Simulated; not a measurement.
**TiCl2: energy against volume**

This session on TiCl2 sets out to follow energy and moments against volume.

Computed with an electronic-structure code (DFT PBE, scalar-relativistic, plane waves, PAW, unless a step's input says otherwise).

### 1 The structure to begin with

Symmetry: Fm-3m, No. 225, cubic system. Conventional cell: a = 6.260 Å, b = 6.260 Å, c = 6.260 Å, α = 90.00°, β = 90.00°, γ = 90.00°. Ti (site symmetry m-3m) is surrounded by 8 Cl at 2.71 Å. Around Cl (site symmetry -43m) lie 4 Ti at 2.71 Å.

Structure file:

```xyz
3
Lattice="0.0000 3.1298 3.1298 3.1298 0.0000 3.1298 3.1298 3.1298 0.0000" Properties=species:S:1:pos:R:3 pbc="T T T"
Ti    0.0000    0.0000    0.0000
Cl    1.5649    1.5649    1.5649
Cl    4.6947    4.6947    4.6947
```

It is the result of an earlier relaxation at this level (volume 20.44 Å³/atom; gap on the mesh: 1.00 eV, site moments up to 1.6 μB).


### 2 V/V0 = 0.8, start: ferromagnetic

input.yaml

```yaml
crystal:
  lattice:
    - [0.0, 2.905421529, 2.905421529]
    - [2.905421529, 0.0, 2.905421529]
    - [2.905421529, 2.905421529, 0.0]
  atoms:
    - { symbol: Ti, position: [0.0, 0.0, 0.0], spin: 1.0 }
    - { symbol: Cl, position: [0.25, 0.25, 0.25] }
    - { symbol: Cl, position: [0.75, 0.75, 0.75] }
basis:
  ecutwfc: 420
kpoints:
  mp_grid: { grid: [8, 8, 8] }
hamiltonian:
  xc: pbe
scf:
  occupations: { method: gaussian, width: 0.02 }
output:
  forces: true
  stress: true
  eigenvalues: true
  populations: true
magnetization:
  spin_polarized: true
```

Started as:

```bash
$ dft run input.yaml --threads 1 --pin off --max-ram 2560MiB --backend cpu --events-out ev --progress --plain --runs-dir out
```

Log, cut to the lines that bear on the results:

```text
Warning: RAYON_NUM_THREADS=1 ignored (pool sized by the plan → 1); use --threads N
[...]
Pseudopotentials: kind: paw
Pseudopotential: Ti, paw, valence charge 12, recommended cutoff 420 eV (normal), Ti.paw
Pseudopotential: Cl, paw, valence charge 7, recommended cutoff 420 eV (normal), Cl.paw
Functional definition: PBE
[...]
Crystal: 3 atoms, lattice volume = 49.052 Å³
Basis set: ecut = 420 eV, 941 PW (Γ), exchange–correlation on 60×60×60 points (8 copies of the dense FFT grid, shifted against one another)
Bands: 18, of which v1, the nominal top of the filled ones, is band 13 counted from 1 (12 counted from 0)
Symmetry: 48 space group operations
Space group: Fm-3m (ITA 225), of the structure as read, at distance tolerance 3.7e-5 Å
Magnetic group: BNS 225.116 (UNI 1618), of the structure as read, at distance tolerance 3.7e-5 Å
k-points: 29 of 512
[...]
Starting moments: Σ|m| = 1 μB on 1 of 3 sites
[...]
SCF iter   1: F=—  HF=-4662.112900 eV  |F-HF|=—  |Δ(HF+E_count)|=         —  Δρ=9.61e-2 (↑9.61e-2 ↓2.22e-2)  dr2=7.88e0  dr2_m=9.24e-1  M=2.000 μB ∫|m|=2.157 μB  β_m=0.30  ethr=3.10e-3  ⟨swp⟩=5.9  Hψ=4810  notcnv=0
[...]
SCF iter  10: F=-4661.585811 eV  HF=-4661.585811 eV  |F-HF|=1.55e-10  |Δ(HF+E_count)|=   3.48e-8  Δρ=6.45e-7 (↑6.30e-7 ↓6.45e-7)  dr2=1.04e-10  dr2_m=1.67e-10  M=2.000 μB ∫|m|=2.087 μB  ethr=8.46e-12  ⟨swp⟩=4.2  Hψ=4110  notcnv=0
[...]
SCF converged after 10 iterations
Magnetization: 2.0000 μB (14.0000 up, 12.0000 down)
Absolute magnetization: 2.0860 μB (∫|ρ↑−ρ↓|, with the PAW one-centre terms)
Spin contamination: 0.0068 ħ² per cell (⟨S²⟩ above its minimum at these occupations)
Per-site moments (μB) at R_I (Å): [(1.4532319832758027, 1.0379196517866933), (0.007675252785452921, 1.0379196517866933), (0.007675252785452984, 1.0379196517866933)]
Free energy (F): -4661.585811 eV
[...]
E sigma→0 (E₀):  -4661.585811 eV
Fermi energy:    11.920249 eV
[...]
--- Forces (eV/Å), atoms counted from 1 ---
  atom   1  Ti    -0.00000000     0.00000000    -0.00000000
  atom   2  Cl     0.00000000     0.00000000     0.00000000
  atom   3  Cl     0.00000000    -0.00000000    -0.00000000
[...]
--- Stress (GPa, compression-positive) ---
       20.444376       0.000000       0.000000
       -0.000000      20.444376       0.000000
       -0.000000       0.000000      20.444376
  P = ⅓ Tr σ = 20.4444 GPa (204.444 kbar)
--- Band table (eV; the first three rows and the last of 58) ---
  k-point 0 ↑: bands = ["-45.9405", "-22.2883", "-22.2883", "-22.2883", "-7.5235", "-4.3286", "4.0433", "4.0433", "4.0433", "7.8508", "7.8508", "7.8508", "10.7434", "10.7434", "14.4975", "14.4975", "14.4975", "15.1517"]
[...]
--- Löwdin populations: 3 sites ---
  site symbol       q [e]    m [muB]
     0     Ti     11.3718     1.9724
     1     Cl      7.2313    -0.0307
     2     Cl      7.2313    -0.0307
  spilling = 0.006369 (of n_electrons = 26.000000)
```

Wall time 7.8 s (1 thread of Intel Xeon at 2.50GHz (Skylake/Cascade Lake), shared host); peak memory 0.37 GiB.

Read-out: -1553.8619 eV/atom at zero smearing, pressure 20.44 GPa and a gap of 0.56 eV on the mesh. Site moments in spheres: Ti +1.45 μB; cell moment 2.00 μB.

### 3 V/V0 = 0.86, start: ferromagnetic

input.yaml, as its differences from that of step 2:

```diff
@@ -2,5 +2,5 @@
   lattice:
-    - [0.0, 2.905421529, 2.905421529]
-    - [2.905421529, 0.0, 2.905421529]
-    - [2.905421529, 2.905421529, 0.0]
+    - [0.0, 2.9763132543, 2.9763132543]
+    - [2.9763132543, 0.0, 2.9763132543]
+    - [2.9763132543, 2.9763132543, 0.0]
   atoms:
```

Started as:

```bash
$ dft run input.yaml --threads 1 --pin off --max-ram 2560MiB --backend cpu --events-out ev --progress --plain --runs-dir out
```

Log:

```text
Warning: RAYON_NUM_THREADS=1 ignored (pool sized by the plan → 1); use --threads N
Engine: dft, x86_64-unknown-linux-gnu
[... 4 set-up lines as earlier in the session ...]
  parameter kappa = 0.804
  parameter beta = 0.06672455060314922
  exchange = pbe_x(kappa = kappa, mu = beta*pi^2/3)
  correlation = pbe_c(beta = beta)
Crystal: 3 atoms, lattice volume = 52.731 Å³
Basis set: ecut = 420 eV, 965 PW (Γ), exchange–correlation on 60×60×60 points (8 copies of the dense FFT grid, shifted against one another)
Bands: 18, of which v1, the nominal top of the filled ones, is band 13 counted from 1 (12 counted from 0)
[... 2 set-up lines as earlier in the session ...]
Magnetic group: BNS 225.116 (UNI 1618), of the structure as read, at distance tolerance 3.7e-5 Å
k-points: 29 of 512
Non-local potential: Ti, projectors of the file, l = 0: 3, l = 1: 2, l = 2: 3, l = 3: 1
Non-local potential: Cl, projectors of the file, l = 0: 2, l = 1: 2, l = 2: 2
PAW form: soft (Blöchl's): semilocal exchange-correlation on the pseudo side does not see the compensation charge
PAW one-centre angular grid: Ti, 590 points (default); XC on 64 Gauss nodes
PAW one-centre angular grid: Cl, 110 points (default); XC on 64 Gauss nodes
Initial density: superposition of atomic densities (chi_scale 0.1, normalization cell, long waves kept (reshape's long-wave potential 0.00 eV rms))
Starting moments: Σ|m| = 1 μB on 1 of 3 sites
Initial wavefunctions: pseudopotential atomic-orbital guess
Functional: x = pbe(κ = 0.804, μ = 0.2195149727645171), c = pbe(β = 0.06672455060314922)
SCF iter   1: F=—  HF=-4662.659370 eV  |F-HF|=—  |Δ(HF+E_count)|=         —  Δρ=9.54e-2 (↑9.54e-2 ↓2.10e-2)  dr2=8.23e0  dr2_m=9.96e-1  M=2.000 μB ∫|m|=2.201 μB  β_m=0.30  ethr=3.10e-3  ⟨swp⟩=5.8  Hψ=4623  notcnv=0
Mixer restart at iter 1: flushing history
preconditioner: auto → none  [insulator: Δε(μ)=0.524 eV  Ē_g=8.960 eV  σ=0.020 eV  W_gap=1.00  n_scr=14 (ndim 8)  ℏωp=21.7 eV  f_vac=0.003  D(μ)=0.00/eV (n_scr^D=0)  ε∞_Penn≈6.9]
SCF iter   2: F=—  HF=-4661.881552 eV  |F-HF|=—  |Δ(HF+E_count)|=   7.78e-1  Δρ=3.11e-2 (↑3.11e-2 ↓1.72e-2)  dr2=2.14e-1  dr2_m=2.03e-1  M=2.000 μB ∫|m|=2.055 μB  β_m=0.32  ethr=3.10e-3  ⟨swp⟩=3.0  Hψ=2775  notcnv=0  defer=29
SCF iter   3: F=—  HF=-4661.975673 eV  |F-HF|=—  |Δ(HF+E_count)|=         —  Δρ=1.96e-2 (↑1.96e-2 ↓1.18e-2)  dr2=6.82e-2  dr2_m=8.05e-2  M=2.000 μB ∫|m|=2.049 μB  β_m=1.00  ethr=8.25e-4  ⟨swp⟩=2.0  Hψ=1554  notcnv=0  defer=29
Mixer restart at iter 3: flushing history
SCF iter   4: F=—  HF=-4661.958560 eV  |F-HF|=—  |Δ(HF+E_count)|=   1.71e-2  Δρ=7.04e-3 (↑7.04e-3 ↓3.59e-3)  dr2=7.57e-2  dr2_m=2.16e-3  M=2.000 μB ∫|m|=2.096 μB  β_m=0.32  ethr=1.92e-4  ⟨swp⟩=2.8  Hψ=2380  notcnv=0  defer=29
SCF iter   5: F=—  HF=-4661.948244 eV  |F-HF|=—  |Δ(HF+E_count)|=   1.03e-2  Δρ=1.03e-3 (↑1.03e-3 ↓7.66e-4)  dr2=4.78e-4  dr2_m=2.56e-4  M=2.000 μB ∫|m|=2.088 μB  β_m=0.33  ethr=1.92e-4  ⟨swp⟩=2.7  Hψ=2113  notcnv=0  defer=29
SCF iter   6: F=—  HF=-4661.948518 eV  |F-HF|=—  |Δ(HF+E_count)|=   2.75e-4  Δρ=6.50e-4 (↑6.50e-4 ↓5.31e-4)  dr2=9.81e-5  dr2_m=1.32e-4  M=2.000 μB ∫|m|=2.090 μB  β_m=0.54  ethr=1.84e-6  ⟨swp⟩=2.4  Hψ=1949  notcnv=0  defer=29
SCF iter   7: F=—  HF=-4661.948875 eV  |F-HF|=—  |Δ(HF+E_count)|=   3.57e-4  Δρ=1.70e-4 (↑1.70e-4 ↓1.57e-4)  dr2=2.05e-6  dr2_m=1.20e-5  M=2.000 μB ∫|m|=2.094 μB  β_m=0.68  ethr=3.77e-7  ⟨swp⟩=2.0  Hψ=1832  notcnv=0  defer=29
SCF iter   8: F=—  HF=-4661.949002 eV  |F-HF|=—  |Δ(HF+E_count)|=   1.26e-4  Δρ=2.10e-5 (↑2.10e-5 ↓1.67e-5)  dr2=1.07e-7  dr2_m=1.41e-7  M=2.000 μB ∫|m|=2.095 μB  β_m=0.77  ethr=7.89e-9  ⟨swp⟩=3.1  Hψ=1995  notcnv=0  defer=29
SCF iter   9: F=—  HF=-4661.949002 eV  |F-HF|=—  |Δ(HF+E_count)|=   2.31e-7  Δρ=4.14e-6 (↑4.14e-6 ↓4.13e-6)  dr2=6.15e-10  dr2_m=8.00e-9  M=2.000 μB ∫|m|=2.095 μB  β_m=0.89  ethr=4.13e-10  ⟨swp⟩=2.0  Hψ=1651  notcnv=0  defer=29
SCF iter  10: F=-4661.949002 eV  HF=-4661.949002 eV  |F-HF|=1.82e-12  |Δ(HF+E_count)|=   2.11e-8  Δρ=7.23e-7 (↑6.54e-7 ↓7.23e-7)  dr2=3.00e-10  dr2_m=1.82e-10  M=2.000 μB ∫|m|=2.096 μB  ethr=2.36e-12  ⟨swp⟩=4.0  Hψ=4287  notcnv=0
SCF 1 converged in 10 iterations: F = -4661.949002 eV  dr2 = 3.00e-10
SCF converged after 10 iterations
Magnetization: 2.0000 μB (14.0000 up, 12.0000 down)
Absolute magnetization: 2.0946 μB (∫|ρ↑−ρ↓|, with the PAW one-centre terms)
Spin contamination: 0.0069 ħ² per cell (⟨S²⟩ above its minimum at these occupations)
Per-site moments (μB) at R_I (Å): [(1.5067951783034252, 1.063244691235705), (-8.545539929461917e-5, 1.0632446912357054), (-8.545539929488902e-5, 1.063244691235705)]
Free energy (F): -4661.949002 eV
Harris-Foulkes:  -4661.949002 eV  (|F-HF|=1.82e-12)
Internal energy: -4661.949002 eV  (E = F + TS)
E sigma→0 (E₀):  -4661.949002 eV
Fermi energy:    10.893616 eV
--- Per-component energies (eV) ---
  E_band       = -177.409652
  E_kinetic    = 602.283163
  E_local      = -1396.150903  (includes V_loc(G=0)·N_el)
  E_nonlocal   = 69.899668
  E_hartree    = 541.827694
  E_xc         = -314.106568
  E_vxc        = -369.320149  (∫ρ·V_xc dr)
  E_paw        = -2368.620131  (= ΣΔE_a)
  E_vpaw       = -167.777760  (= ΣTr[D̂ρ^β])
  E_aug_tail   = 0.000305  (compensation charges beyond the density's cutoff)
  E_ewald      = -1797.082232
  E_smearing   = -0.000000  (= −TS)
  E_closure    = 0.000000  (closes the sum)
  Σ components = -4661.949002   (vs F -4661.949002, Δ=0.00e0)
--- Forces (eV/Å), atoms counted from 1 ---
  atom   1  Ti    -0.00000000     0.00000000    -0.00000000
  atom   2  Cl    -0.00000000    -0.00000000    -0.00000000
  atom   3  Cl     0.00000000     0.00000000     0.00000000
  max |Σ_I F_I| component: 1.16e-17 eV/Å
--- Stress (GPa, compression-positive) ---
       11.704747       0.000000       0.000000
        0.000000      11.704747      -0.000000
        0.000000      -0.000000      11.704747
  P = ⅓ Tr σ = 11.7047 GPa (117.047 kbar)
--- Band table (eV; the first three rows and the last of 58) ---
  k-point 0 ↑: bands = ["-47.1366", "-23.4645", "-23.4645", "-23.4645", "-8.1325", "-5.3792", "3.3779", "3.3779", "3.3779", "6.7894", "6.7894", "6.7894", "9.7519", "9.7519", "13.1149", "13.1149", "13.1149", "13.5819"]
  k-point 1 ↑: bands = ["-47.1365", "-23.4686", "-23.4650", "-23.4650", "-8.0260", "-5.5100", "3.4610", "3.4610", "3.5640", "6.4176", "6.5110", "6.5110", "9.9445", "9.9445", "12.4962", "12.9158", "12.9158", "14.1506"]
  k-point 2 ↑: bands = ["-47.1361", "-23.4784", "-23.4663", "-23.4663", "-7.7289", "-5.8494", "3.6951", "3.6951", "3.9870", "5.6485", "5.9313", "5.9313", "10.2013", "10.2013", "11.8025", "12.7105", "12.7105", "15.4330"]
  k-point 28 ↓: bands = ["-45.6458", "-21.9932", "-21.9932", "-21.9807", "-6.6795", "-6.6795", "2.6134", "2.7650", "4.9183", "4.9183", "6.9012", "7.5641", "12.3041", "12.4921", "12.5217", "12.5217", "13.0436", "16.5901"]
--- Löwdin populations: 3 sites ---
  site symbol       q [e]    m [muB]
     0     Ti     11.3012     1.9943
     1     Cl      7.2767    -0.0332
     2     Cl      7.2767    -0.0332
  spilling = 0.005593 (of n_electrons = 26.000000)
```

Run time: 8.8 s. Hardware: 1 thread of Intel Xeon at 2.50GHz (Skylake/Cascade Lake), shared host; peak memory 0.38 GiB.

This run gives -1553.9830 eV/atom at zero smearing, pressure 11.70 GPa and a gap of 0.80 eV on the mesh. Site moments in spheres: Ti +1.51 μB; cell moment 2.00 μB.

### 4 V/V0 = 0.92, start: ferromagnetic

input.yaml, as its differences from that of step 3:

```diff
@@ -2,5 +2,5 @@
   lattice:
-    - [0.0, 2.9763132543, 2.9763132543]
-    - [2.9763132543, 0.0, 2.9763132543]
-    - [2.9763132543, 2.9763132543, 0.0]
+    - [0.0, 3.0439797835, 3.0439797835]
+    - [3.0439797835, 0.0, 3.0439797835]
+    - [3.0439797835, 3.0439797835, 0.0]
   atoms:
```

Started as:

```bash
$ dft run input.yaml --threads 1 --pin off --max-ram 2560MiB --backend cpu --events-out ev --progress --plain --runs-dir out
```

Log:

```text
Warning: RAYON_NUM_THREADS=1 ignored (pool sized by the plan → 1); use --threads N
[... 9 set-up lines as earlier in the session ...]
Crystal: 3 atoms, lattice volume = 56.410 Å³
Basis set: ecut = 420 eV, 1067 PW (Γ), exchange–correlation on 60×60×60 points (8 copies of the dense FFT grid, shifted against one another)
Bands: 18, of which v1, the nominal top of the filled ones, is band 13 counted from 1 (12 counted from 0)
[... 1 set-up line as earlier in the session ...]
Space group: Fm-3m (ITA 225), of the structure as read, at distance tolerance 3.8e-5 Å
Magnetic group: BNS 225.116 (UNI 1618), of the structure as read, at distance tolerance 3.8e-5 Å
k-points: 29 of 512
[... 6 set-up lines as earlier in the session ...]
Starting moments: Σ|m| = 1 μB on 1 of 3 sites
[... 2 set-up lines as earlier in the session ...]
SCF iter   1: F=—  HF=-4662.982281 eV  |F-HF|=—  |Δ(HF+E_count)|=         —  Δρ=9.43e-2 (↑9.43e-2 ↓1.99e-2)  dr2=8.49e0  dr2_m=1.06e0  M=2.000 μB ∫|m|=2.245 μB  β_m=0.30  ethr=3.10e-3  ⟨swp⟩=5.9  Hψ=4474  notcnv=0
Mixer restart at iter 1: flushing history
preconditioner: auto → none  [insulator: Δε(μ)=0.443 eV  Ē_g=8.550 eV  σ=0.020 eV  W_gap=1.00  n_scr=14 (ndim 8)  ℏωp=21.0 eV  f_vac=0.007  D(μ)=0.00/eV (n_scr^D=0)  ε∞_Penn≈7.0]
SCF iter   2: F=—  HF=-4662.073708 eV  |F-HF|=—  |Δ(HF+E_count)|=   9.09e-1  Δρ=3.08e-2 (↑3.08e-2 ↓1.74e-2)  dr2=1.97e-1  dr2_m=2.15e-1  M=2.000 μB ∫|m|=2.063 μB  β_m=0.32  ethr=3.10e-3  ⟨swp⟩=3.1  Hψ=2791  notcnv=0  defer=29
SCF iter   3: F=—  HF=-4662.182962 eV  |F-HF|=—  |Δ(HF+E_count)|=         —  Δρ=2.03e-2 (↑2.03e-2 ↓1.18e-2)  dr2=7.03e-2  dr2_m=9.22e-2  M=2.000 μB ∫|m|=2.057 μB  β_m=1.00  ethr=7.58e-4  ⟨swp⟩=2.0  Hψ=1545  notcnv=0  defer=29
Mixer restart at iter 3: flushing history
SCF iter   4: F=—  HF=-4662.149741 eV  |F-HF|=—  |Δ(HF+E_count)|=   3.32e-2  Δρ=5.44e-3 (↑5.44e-3 ↓2.93e-3)  dr2=4.89e-2  dr2_m=1.42e-3  M=2.000 μB ∫|m|=2.103 μB  β_m=0.32  ethr=1.92e-4  ⟨swp⟩=2.5  Hψ=2337  notcnv=0  defer=29
SCF iter   5: F=—  HF=-4662.142292 eV  |F-HF|=—  |Δ(HF+E_count)|=   7.45e-3  Δρ=9.78e-4 (↑9.78e-4 ↓7.40e-4)  dr2=5.16e-4  dr2_m=2.40e-4  M=2.000 μB ∫|m|=2.096 μB  β_m=0.33  ethr=1.88e-4  ⟨swp⟩=2.9  Hψ=1924  notcnv=0  defer=29
SCF iter   6: F=—  HF=-4662.142534 eV  |F-HF|=—  |Δ(HF+E_count)|=   2.42e-4  Δρ=6.17e-4 (↑6.17e-4 ↓4.98e-4)  dr2=1.08e-4  dr2_m=1.24e-4  M=2.000 μB ∫|m|=2.097 μB  β_m=0.54  ethr=1.98e-6  ⟨swp⟩=2.3  Hψ=1924  notcnv=0  defer=29
SCF iter   7: F=—  HF=-4662.142801 eV  |F-HF|=—  |Δ(HF+E_count)|=   2.67e-4  Δρ=1.57e-4 (↑1.57e-4 ↓1.40e-4)  dr2=3.95e-6  dr2_m=1.04e-5  M=2.000 μB ∫|m|=2.101 μB  β_m=0.71  ethr=4.16e-7  ⟨swp⟩=2.0  Hψ=1855  notcnv=0  defer=29
SCF iter   8: F=—  HF=-4662.142936 eV  |F-HF|=—  |Δ(HF+E_count)|=   1.35e-4  Δρ=3.20e-5 (↑3.20e-5 ↓1.95e-5)  dr2=7.51e-7  dr2_m=1.43e-7  M=2.000 μB ∫|m|=2.103 μB  β_m=0.85  ethr=1.52e-8  ⟨swp⟩=2.3  Hψ=1815  notcnv=0  defer=29
SCF iter   9: F=—  HF=-4662.142936 eV  |F-HF|=—  |Δ(HF+E_count)|=   1.29e-8  Δρ=1.18e-5 (↑1.18e-5 ↓6.35e-6)  dr2=1.05e-7  dr2_m=1.05e-8  M=2.000 μB ∫|m|=2.103 μB  β_m=0.75  ethr=2.89e-9  ⟨swp⟩=2.0  Hψ=1793  notcnv=0  defer=29
SCF iter  10: F=-4662.142936 eV  HF=-4662.142936 eV  |F-HF|=1.05e-9  |Δ(HF+E_count)|=   3.73e-8  Δρ=2.67e-6 (↑2.67e-6 ↓1.87e-6)  dr2=3.01e-9  dr2_m=1.49e-9  M=2.000 μB ∫|m|=2.103 μB  ethr=3.85e-10  ⟨swp⟩=4.7  Hψ=3924  notcnv=0
SCF 1 converged in 10 iterations: F = -4662.142936 eV  dr2 = 3.01e-9
SCF converged after 10 iterations
Magnetization: 2.0000 μB (14.0000 up, 12.0000 down)
Absolute magnetization: 2.1026 μB (∫|ρ↑−ρ↓|, with the PAW one-centre terms)
Spin contamination: 0.0070 ħ² per cell (⟨S²⟩ above its minimum at these occupations)
Per-site moments (μB) at R_I (Å): [(1.5545036627361297, 1.087417576210868), (-0.0062928819063449055, 1.0874175762108682), (-0.006292881906344881, 1.087417576210868)]
Free energy (F): -4662.142936 eV
Harris-Foulkes:  -4662.142936 eV  (|F-HF|=1.05e-9)
Internal energy: -4662.142936 eV  (E = F + TS)
E sigma→0 (E₀):  -4662.142936 eV
Fermi energy:    9.981696 eV
--- Per-component energies (eV) ---
  E_band       = -199.362409
  E_kinetic    = 598.696152
  E_local      = -1451.862142  (includes V_loc(G=0)·N_el)
  E_nonlocal   = 69.986611
  E_hartree    = 559.481129
  E_xc         = -312.809565
  E_vxc        = -367.532919  (∫ρ·V_xc dr)
  E_paw        = -2368.501669  (= ΣΔE_a)
  E_vpaw       = -167.610570  (= ΣTr[D̂ρ^β])
  E_aug_tail   = 0.000316  (compensation charges beyond the density's cutoff)
  E_ewald      = -1757.133767
  E_smearing   = -0.000000  (= −TS)
  E_closure    = -0.000000  (closes the sum)
  Σ components = -4662.142936   (vs F -4662.142936, Δ=0.00e0)
--- Forces (eV/Å), atoms counted from 1 ---
  atom   1  Ti    -0.00000000    -0.00000000    -0.00000000
  atom   2  Cl    -0.00000000     0.00000000     0.00000000
  atom   3  Cl    -0.00000000     0.00000000     0.00000000
  max |Σ_I F_I| component: 4.16e-17 eV/Å
--- Stress (GPa, compression-positive) ---
        5.540522       0.000000       0.000000
        0.000000       5.540522       0.000000
        0.000000       0.000000       5.540522
  P = ⅓ Tr σ = 5.5405 GPa (55.405 kbar)
--- Band table (eV; the first three rows and the last of 58) ---
  k-point 0 ↑: bands = ["-48.1973", "-24.5099", "-24.5099", "-24.5099", "-8.6678", "-6.2834", "2.7972", "2.7972", "2.7972", "5.8725", "5.8725", "5.8725", "8.8577", "8.8577", "11.8993", "11.8993", "11.8993", "12.2024"]
  k-point 1 ↑: bands = ["-48.1972", "-24.5127", "-24.5103", "-24.5103", "-8.5745", "-6.3916", "2.8732", "2.8732", "2.9528", "5.5214", "5.6337", "5.6337", "9.0115", "9.0115", "11.4129", "11.7457", "11.7457", "12.7435"]
  k-point 2 ↑: bands = ["-48.1969", "-24.5194", "-24.5111", "-24.5111", "-8.3140", "-6.6772", "3.0885", "3.0885", "3.3082", "4.8034", "5.1181", "5.1181", "9.2271", "9.2271", "10.7901", "11.5606", "11.5606", "13.9532"]
  k-point 28 ↓: bands = ["-46.6791", "-23.0054", "-23.0054", "-22.9968", "-7.4144", "-7.4144", "2.0371", "2.2047", "4.1706", "4.1706", "6.0039", "6.5719", "11.3916", "11.4441", "11.4441", "11.5585", "11.9150", "15.3533"]
--- Löwdin populations: 3 sites ---
  site symbol       q [e]    m [muB]
     0     Ti     11.2384     2.0112
     1     Cl      7.3159    -0.0349
     2     Cl      7.3159    -0.0349
  spilling = 0.004992 (of n_electrons = 26.000000)
```

It took 9.7 s on 1 thread of Intel Xeon at 2.50GHz (Skylake/Cascade Lake), shared host; peak memory 0.38 GiB.

Read-out: -1554.0476 eV/atom at zero smearing, pressure 5.54 GPa and a gap of 1.01 eV on the mesh. Site moments in spheres: Ti +1.55 μB; cell moment 2.00 μB.

### 5 V/V0 = 0.96, start: ferromagnetic

input.yaml, as its differences from that of step 4:

```diff
@@ -2,5 +2,5 @@
   lattice:
-    - [0.0, 3.0439797835, 3.0439797835]
-    - [3.0439797835, 0.0, 3.0439797835]
-    - [3.0439797835, 3.0439797835, 0.0]
+    - [0.0, 3.0874710849, 3.0874710849]
+    - [3.0874710849, 0.0, 3.0874710849]
+    - [3.0874710849, 3.0874710849, 0.0]
   atoms:
```

Started as:

```bash
$ dft run input.yaml --threads 1 --pin off --max-ram 2560MiB --backend cpu --events-out ev --progress --plain --runs-dir out
```

Log, cut to the lines that bear on the results:

```text
[...]
SCF converged after 10 iterations
Magnetization: 2.0000 μB (14.0000 up, 12.0000 down)
Absolute magnetization: 2.1074 μB (∫|ρ↑−ρ↓|, with the PAW one-centre terms)
Spin contamination: 0.0071 ħ² per cell (⟨S²⟩ above its minimum at these occupations)
Per-site moments (μB) at R_I (Å): [(1.5833620508761659, 1.1029542121014868), (-0.00975409983361879, 1.1029542121014868), (-0.009754099833618579, 1.1029542121014868)]
Free energy (F): -4662.203248 eV
[...]
E sigma→0 (E₀):  -4662.203248 eV
Fermi energy:    9.370950 eV
[...]
--- Forces (eV/Å), atoms counted from 1 ---
  atom   1  Ti    -0.00000000    -0.00000000     0.00000000
  atom   2  Cl     0.00000000     0.00000000    -0.00000000
  atom   3  Cl     0.00000000     0.00000000    -0.00000000
[...]
--- Stress (GPa, compression-positive) ---
        2.455514       0.000000       0.000000
       -0.000000       2.455514      -0.000000
       -0.000000      -0.000000       2.455514
  P = ⅓ Tr σ = 2.4555 GPa (24.555 kbar)
--- Band table (eV; the first three rows and the last of 58) ---
  k-point 0 ↑: bands = ["-48.8410", "-25.1454", "-25.1454", "-25.1454", "-8.9904", "-6.8185", "2.4498", "2.4498", "2.4498", "5.3283", "5.3283", "5.3283", "8.3081", "8.3081", "11.1666", "11.1666", "11.1666", "11.3750"]
[...]
--- Löwdin populations: 3 sites ---
  site symbol       q [e]    m [muB]
     0     Ti     11.2002     2.0204
     1     Cl      7.3392    -0.0357
     2     Cl      7.3392    -0.0357
  spilling = 0.004670 (of n_electrons = 26.000000)
```

Wall time 9.1 s (1 thread of Intel Xeon at 2.50GHz (Skylake/Cascade Lake), shared host); peak memory 0.39 GiB.

Read-out: -1554.0677 eV/atom at zero smearing, pressure 2.46 GPa and a gap of 1.03 eV on the mesh. Site moments in spheres: Ti +1.58 μB; cell moment 2.00 μB.

(Part 1 of 2 ends here.)
